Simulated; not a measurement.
# Zn3MoAs3: what a guessed cell relaxes into

Where does this trial cell of Zn3MoAs3 go when cell and atoms are let free?

Program: an electronic-structure code. Level of theory: DFT PBE, scalar-relativistic, plane waves, PAW. These are calculated values, not measurements.

## 1. The starting structure

The structure is cubic, space group Pm-3m (No. 221). Conventional cell: a = 5.198 Å, b = 5.198 Å, c = 5.198 Å, α = 90.00°, β = 90.00°, γ = 90.00°. Zn (site symmetry 4/mmm) is surrounded by 2 Mo at 2.60 Å and 4 As at 2.60 Å. Around Mo (site symmetry m-3m) lie 6 Zn at 2.60 Å. As (site symmetry 4/mmm) is surrounded by 4 Zn at 2.60 Å.

As a file:

```cif
data_structure
_symmetry_space_group_name_H-M 'Pm-3m'
_symmetry_Int_Tables_number 221
_cell_length_a 5.1983
_cell_length_b 5.1983
_cell_length_c 5.1983
_cell_angle_alpha 90.000
_cell_angle_beta 90.000
_cell_angle_gamma 90.000
_cell_volume 140.47
loop_
_atom_site_label
_atom_site_type_symbol
_atom_site_symmetry_multiplicity
_atom_site_Wyckoff_symbol
_atom_site_fract_x
_atom_site_fract_y
_atom_site_fract_z
_atom_site_occupancy
Zn1 Zn 3 c 0.00000 0.50000 0.50000 1
Mo1 Mo 1 b 0.50000 0.50000 0.50000 1
As1 As 3 d 0.50000 0.00000 0.00000 1
```

Recipe of the guess: random cell by space group and Wyckoff sites (Pm-3m, No. 221). The dimensions are guesses.

## 2. Probe: one point on a coarse mesh

File input.yaml:

```yaml
crystal:
  lattice:
    - [5.19831257, 0.0, 0.0]
    - [0.0, 5.19831257, 0.0]
    - [0.0, 0.0, 5.19831257]
  atoms:
    - { symbol: Zn, position: [0.0, 0.5, 0.5] }
    - { symbol: Zn, position: [0.5, 0.0, 0.5] }
    - { symbol: Zn, position: [0.5, 0.5, 0.0] }
    - { symbol: Mo, position: [0.5, 0.5, 0.5] }
    - { symbol: As, position: [0.5, 0.0, 0.0] }
    - { symbol: As, position: [0.0, 0.5, 0.0] }
    - { symbol: As, position: [0.0, 0.0, 0.5] }
basis:
  ecutwfc: 420
kpoints:
  mp_grid: { grid: [4, 4, 4] }
hamiltonian:
  xc: pbe
scf:
  occupations: { method: gaussian, width: 0.1 }
  lower_state_search: "off"
output:
  forces: true
  stress: true
  eigenvalues: true
```

The run is started by

```bash
$ dft run input.yaml --threads 1 --pin off --max-ram 2048MiB --backend cpu --events-out ev --progress --plain --runs-dir out
```

The program printed, cut to the lines that bear on the results:

```text
[...]
SCF converged after 9 iterations
Free energy (F): -29475.802416 eV
[...]
E sigma→0 (E₀):  -29475.789138 eV
Entropy (-TS):   -0.026557 eV (-3.794 meV/atom)
Fermi energy:    10.069808 eV
[...]
--- Forces (eV/Å), atoms counted from 1 ---
  atom   1  Zn     0.00000000     0.00000000    -0.00000000
  atom   2  Zn     0.00000000    -0.00000000     0.00000000
  atom   3  Zn     0.00000000    -0.00000000     0.00000000
  atom   4  Mo     0.00000000     0.00000000     0.00000000
  atom   5  As     0.00000000     0.00000000     0.00000000
  atom   6  As    -0.00000000     0.00000000     0.00000000
  atom   7  As     0.00000000     0.00000000     0.00000000
[...]
--- Stress (GPa, compression-positive) ---
        0.302102       0.000000       0.000000
       -0.000000       0.302102       0.000000
        0.000000       0.000000       0.302102
  P = ⅓ Tr σ = 0.3021 GPa (3.021 kbar)
--- Band table (eV; the first three rows and the last of 10) ---
[...]
```

Run time: 5.2 s. Hardware: 1 thread of Arm Neoverse V2, shared host; peak memory 0.42 GiB.

From the probe: pressure 0.3 GPa, largest force 0.00 eV/Å, gap on this mesh none (metal). A guess like this is first relaxed loosely on the coarse mesh.

## 3. A loose first relaxation

input.yaml: that of step 2 with these lines changed.

```diff
@@ -26 +26,6 @@
   eigenvalues: true
+relax:
+  adjacent_minimum: "off"
+  f_tol: 0.04
+  max_steps: 70
+  cell: { stress_tol: 0.4 }
```

The run is started by

```bash
$ dft run input.yaml --threads 1 --pin off --max-ram 2048MiB --backend cpu --events-out ev --progress --plain --runs-dir out
```

The program printed, cut to the lines that bear on the results:

```text
Warning: RAYON_NUM_THREADS=1 ignored (pool sized by the plan → 1); use --threads N
[...]
Pseudopotentials: kind: paw
Pseudopotential: Zn, paw, valence charge 12, recommended cutoff 420 eV (normal), Zn.paw
Pseudopotential: Mo, paw, valence charge 14, recommended cutoff 420 eV (normal), Mo.paw
Pseudopotential: As, paw, valence charge 15, recommended cutoff 420 eV (normal), As.paw
Functional definition: PBE
[...]
Crystal: 7 atoms, lattice volume = 140.471 Å³
[...]
    - [0.0, 5.19831257, 0.0]
    - [0.0, 0.0, 5.19831257]
  atoms:
    - { symbol: Zn, position: [0.0, 0.49999999999999994, 0.49999999999999994] }
    - { symbol: Zn, position: [0.49999999999999994, 0.0, 0.49999999999999994] }
    - { symbol: Zn, position: [0.49999999999999994, 0.49999999999999994, 0.0] }
    - { symbol: Mo, position: [0.49999999999999994, 0.49999999999999994, 0.49999999999999994] }
    - { symbol: As, position: [0.49999999999999994, 0.0, 0.0] }
    - { symbol: As, position: [0.0, 0.49999999999999994, 0.0] }
    - { symbol: As, position: [0.0, 0.0, 0.49999999999999994] }
```

Run time: 10 s. Hardware: 1 thread of Arm Neoverse V2, shared host; peak memory 0.43 GiB.

The steps of the relaxation:

| step | energy from step 1 (eV/cell) | largest force component (eV/Å) | pressure (GPa) | volume (Å³) |
| --- | --- | --- | --- | --- |
| 1 | 0.0000 | 0.0000 | 0.30 | 140.47 |
| 2 | 0.0000 | 0.0000 | 0.30 | 140.47 |

Step 1 is the start. Step 2 repeats the geometry before it on a plane-wave basis chosen anew for that cell, so its energy need not be comparable with the rows above.

|  | before | after | change |
| --- | --- | --- | --- |
| a (Å) | 5.198 | 5.198 | 0.0 % |
| b (Å) | 5.198 | 5.198 | 0.0 % |
| c (Å) | 5.198 | 5.198 | 0.0 % |
| volume (Å³/atom) | 20.07 | 20.07 | 0.0 % |
| shortest distance (Å) | 2.599 | 2.599 | 0.0 % |
| space group (0.01 Å) | Pm-3m | Pm-3m | same |

The run keeps the 48 symmetry operations of the start, so it could not have lowered the symmetry.

## 4. Spin check on a coarse mesh

input.yaml: that of step 3 with these lines changed.

```diff
@@ -9,3 +9,3 @@
     - { symbol: Zn, position: [0.5, 0.5, 0.0] }
-    - { symbol: Mo, position: [0.5, 0.5, 0.5] }
+    - { symbol: Mo, position: [0.5, 0.5, 0.5], spin: 1.0 }
     - { symbol: As, position: [0.5, 0.0, 0.0] }
@@ -26,6 +26,4 @@
   eigenvalues: true
-relax:
-  adjacent_minimum: "off"
-  f_tol: 0.04
-  max_steps: 70
-  cell: { stress_tol: 0.4 }
+  populations: true
+magnetization:
+  spin_polarized: true
```

The run is started by

```bash
$ dft run input.yaml --threads 1 --pin off --max-ram 2048MiB --backend cpu --events-out ev --progress --plain --runs-dir out
```

The program printed, cut to the lines that bear on the results:

```text
[...]
SCF converged after 26 iterations
Magnetization: 1.8458 μB (48.4229 up, 46.5771 down)
Absolute magnetization: 2.2415 μB (∫|ρ↑−ρ↓|, with the PAW one-centre terms)
Spin contamination: 0.1933 ħ² per cell (⟨S²⟩ above its minimum at these occupations)
[...]
        0.000000       0.000000       1.104325
  P = ⅓ Tr σ = 1.1043 GPa (11.043 kbar)
--- Band table (eV; the first three rows and the last of 20) ---
[...]
--- Löwdin populations: 7 sites ---
  site symbol       q [e]    m [muB]
     0     Zn     10.8676     0.0037
     1     Zn     10.8676     0.0037
     2     Zn     10.8676     0.0037
     3     Mo     14.7789     1.9365
     4     As     15.6173    -0.0412
     5     As     15.6173    -0.0412
     6     As     15.6173    -0.0412
  spilling = 0.008066 (of n_electrons = 95.000000)
```

Wall time 25 s (1 thread of Arm Neoverse V2, shared host); peak memory 0.48 GiB.

Per atom:

```
atom  moment in the atom's sphere (μB)  Löwdin electrons
 Zn1                              0.00             10.87
 Zn2                              0.00             10.87
 Zn3                              0.00             10.87
 Mo4                              1.38             14.78
 As5                             -0.02             15.62
 As6                             -0.02             15.62
 As7                             -0.02             15.62
```

The Löwdin counts miss 0.77 of the 95 electrons, which the atomic orbitals do not span, so they are no charges.

The same cell is solved with trial moments on Mo. The largest site moment that stays is 1.38 μB and the cell's total 1.85 μB. The workflow keeps spin only above 0.25 μB on a site, so spin is kept from here on.

(Part 1 of 3 ends here.)
